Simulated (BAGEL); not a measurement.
# C2F3Si (SMILES [C]#C[Si](F)(F)F): UHF/3-21G (density fitting with qzvpp-jkfit)

Aim: the vertical ionisation energy of C2F3Si at UHF/3-21G (density fitting with qzvpp-jkfit), from 2 runs. 

The results are computed with BAGEL 1.2.2.

7 further runs of the same task are left out: 6 that didn't finish, 1 set aside as unsound or not needed.

**1. Starting point**

The species is C2F3Si (6 atoms), meant as a doublet with charge 0. As SMILES, `[C]#C[Si](F)(F)F`. The shape is that of a PBE0-D4/def2-TZVP optimisation.

Bond lengths: C1–C2 1.209 Å, C2–Si3 1.796 Å, Si3–F4 1.568 Å, Si3–F5 1.568 Å, Si3–F6 1.568 Å. Angles: C1–C2–Si3 180.0°, C2–Si3–F4 110.5°, C2–Si3–F5 110.4°, C2–Si3–F6 110.5°, F4–Si3–F5 108.5°, F4–Si3–F6 108.5°, F5–Si3–F6 108.5°.

**2. The energy at UHF/3-21G (density fitting with qzvpp-jkfit)**

input.json

```json
{ "bagel" : [

{
  "title" : "molecule",
  "basis" : "3-21g",
  "df_basis" : "qzvpp-jkfit",
  "angstrom" : true,
  "geometry" : [
    { "atom" : "C", "xyz" : [      -0.330200,      -2.361200,       0.703200 ] },
    { "atom" : "C", "xyz" : [      -0.165800,      -1.214800,       0.356500 ] },
    { "atom" : "Si", "xyz" : [       0.078600,       0.488400,      -0.158600 ] },
    { "atom" : "F", "xyz" : [      -1.011900,       0.906200,      -1.204900 ] },
    { "atom" : "F", "xyz" : [       1.491100,       0.664500,      -0.816000 ] },
    { "atom" : "F", "xyz" : [      -0.019800,       1.452900,       1.073600 ] }
  ]
},

{ "title" : "uhf", "nopen" : 1 },

{ "title" : "print", "file" : "orbitals.molden", "orbitals" : true }

]}
```

Run with:

```sh
$ BAGEL_NUM_THREADS=1 BAGEL input.json > input.out
```

What it wrote:

```text
* using 1 threads per process

  ===============================================================
  ===============================================================

  *** Geometry ***

  { "atom" : "C", "xyz" : [     -0.623988,     -4.462021,      1.328855 ] },
  { "atom" : "C", "xyz" : [     -0.313317,     -2.295639,      0.673687 ] },
  { "atom" : "Si", "xyz" : [      0.148532,      0.922942,     -0.299711 ] },
  { "atom" : "F", "xyz" : [     -1.912214,      1.712470,     -2.276931 ] },
  { "atom" : "F", "xyz" : [      2.817771,      1.255723,     -1.542017 ] },
  { "atom" : "F", "xyz" : [     -0.037417,      2.745583,      2.028810 ] },

  Number of auxiliary basis functions:      509

  Since a DF basis is specified, we compute 2- and 3-index integrals:
    o Being stored without compression. Storage requirement is 0.014 GB

  Number of basis functions:       58
  Number of electrons      :       53

    * METHOD: MOLECULE                             0.21

  *** Open-shell HF ***

  === Nuclear Repulsion ===
   286.6990504610

      * DIIS with orbital gradients will be used.

  === UHF iteration (3-21g) ===
      0       -659.25241663          0.05245864           0.12
      1       -659.42598606          0.02868743           0.12
      2       -659.46782576          0.01540427           0.12
      3       -659.48326773          0.00250657           0.12
      4       -659.48796651          0.00150036           0.12
      5       -659.48966727          0.00062588           0.12
      6       -659.49302339          0.00034840           0.11
      7       -659.49654293          0.00025081           0.12
      8       -659.49923916          0.00013942           0.12
      9       -659.49952385          0.00005033           0.12
     10       -659.49956983          0.00001352           0.12
     11       -659.49956952          0.00000627           0.12
     12       -659.49957033          0.00000264           0.12
     13       -659.49957036          0.00000081           0.12
     14       -659.49957036          0.00000017           0.11
     15       -659.49957036          0.00000005           0.12
     16       -659.49957036          0.00000002           0.11
     17       -659.49957036          0.00000001           0.11
    * SCF iteration converged.

    * S^2 (UHF) is 1.2246

    * Permanent dipole moment:
           (    0.129282,     0.901530,    -0.272862) a.u.

    * METHOD: UHF                                  2.25

    * METHOD: PRINT                                0.01

  ===============================================================
```

It took 2.6 s on 1 thread of Arm Neoverse V1, shared host; peak memory 0.095 GiB.

**3. The singlet cation at the same level**

job.json

```json
{ "bagel" : [

{
  "title" : "molecule",
  "basis" : "3-21g",
  "df_basis" : "qzvpp-jkfit",
  "angstrom" : true,
  "geometry" : [
    { "atom" : "C", "xyz" : [      -0.330200,      -2.361200,       0.703200 ] },
    { "atom" : "C", "xyz" : [      -0.165800,      -1.214800,       0.356500 ] },
    { "atom" : "Si", "xyz" : [       0.078600,       0.488400,      -0.158600 ] },
    { "atom" : "F", "xyz" : [      -1.011900,       0.906200,      -1.204900 ] },
    { "atom" : "F", "xyz" : [       1.491100,       0.664500,      -0.816000 ] },
    { "atom" : "F", "xyz" : [      -0.019800,       1.452900,       1.073600 ] }
  ]
},

{
  "title" : "hf",
  "charge" : 1
},

{
  "title" : "print",
  "file" : "orbitals.molden",
  "orbitals" : true
}

]}
```

Run with:

```sh
$ BAGEL_NUM_THREADS=1 BAGEL job.json > job.out
```

What it wrote:

```text
* using 1 threads per process

  ===============================================================
  ===============================================================

  *** Geometry ***

  { "atom" : "C", "xyz" : [     -0.623988,     -4.462021,      1.328855 ] },
  { "atom" : "C", "xyz" : [     -0.313317,     -2.295639,      0.673687 ] },
  { "atom" : "Si", "xyz" : [      0.148532,      0.922942,     -0.299711 ] },
  { "atom" : "F", "xyz" : [     -1.912214,      1.712470,     -2.276931 ] },
  { "atom" : "F", "xyz" : [      2.817771,      1.255723,     -1.542017 ] },
  { "atom" : "F", "xyz" : [     -0.037417,      2.745583,      2.028810 ] },

  Number of auxiliary basis functions:      509

  Since a DF basis is specified, we compute 2- and 3-index integrals:
    o Being stored without compression. Storage requirement is 0.014 GB

  Number of basis functions:       58
  Number of electrons      :       53

    * METHOD: MOLECULE                             0.21

  *** RHF ***

  === Nuclear Repulsion ===
   286.6990504610

      * DIIS with orbital gradients will be used.

  === RHF iteration (3-21g) ===
      0       -658.64827841          0.02902485           0.06
      1       -658.80377488          0.02106009           0.06
      2       -658.91099205          0.00535324           0.06
      3       -658.92007222          0.00254207           0.06
      4       -658.92495225          0.00110528           0.06
      5       -658.92638806          0.00026102           0.06
      6       -658.92641745          0.00005331           0.06
      7       -658.92641894          0.00002491           0.06
      8       -658.92641916          0.00000392           0.06
      9       -658.92641917          0.00000118           0.06
     10       -658.92641917          0.00000049           0.06
     11       -658.92641917          0.00000034           0.06
     12       -658.92641917          0.00000032           0.06
     13       -658.92641917          0.00000033           0.06
     14       -658.92641917          0.00000029           0.06
     15       -658.92641917          0.00000017           0.06
     16       -658.92641917          0.00000002           0.05
     17       -658.92641917          0.00000001           0.05
    * SCF iteration converged.

    * Permanent dipole moment:
           (    0.660307,     4.603586,    -1.392547) a.u.

    * METHOD: HF                                   1.17

    * METHOD: PRINT                                0.01

  ===============================================================
```

It took 1.5 s on 1 thread of Arm Neoverse V1, shared host; peak memory 0.095 GiB.

**4. Summary of results**

At UHF/3-21G (density fitting with qzvpp-jkfit):

| quantity | value |
| --- | --- |
| doublet C2F3Si: total energy | -659.49957 Eh |
| doublet C2F3Si: dipole moment | 2.42 D |
| doublet C2F3Si: ⟨S²⟩ | 1.225 |
| singlet cation: total energy | -658.92642 Eh |
| singlet cation: HOMO energy | -22.11 eV |
| singlet cation: LUMO energy | -12.88 eV |
| singlet cation: HOMO–LUMO gap | 9.23 eV |
| vertical ionisation energy (to the singlet cation) | 15.596 eV |

**Reading.** The vertical ionisation energy comes to 15.60 eV (1505 kJ/mol). Only the singlet of the ionised species was computed; a triplet could lie lower. ⟨S²⟩ (doublet C2F3Si) is 1.22 where a pure doublet has 0.75: the reference is spin-contaminated.
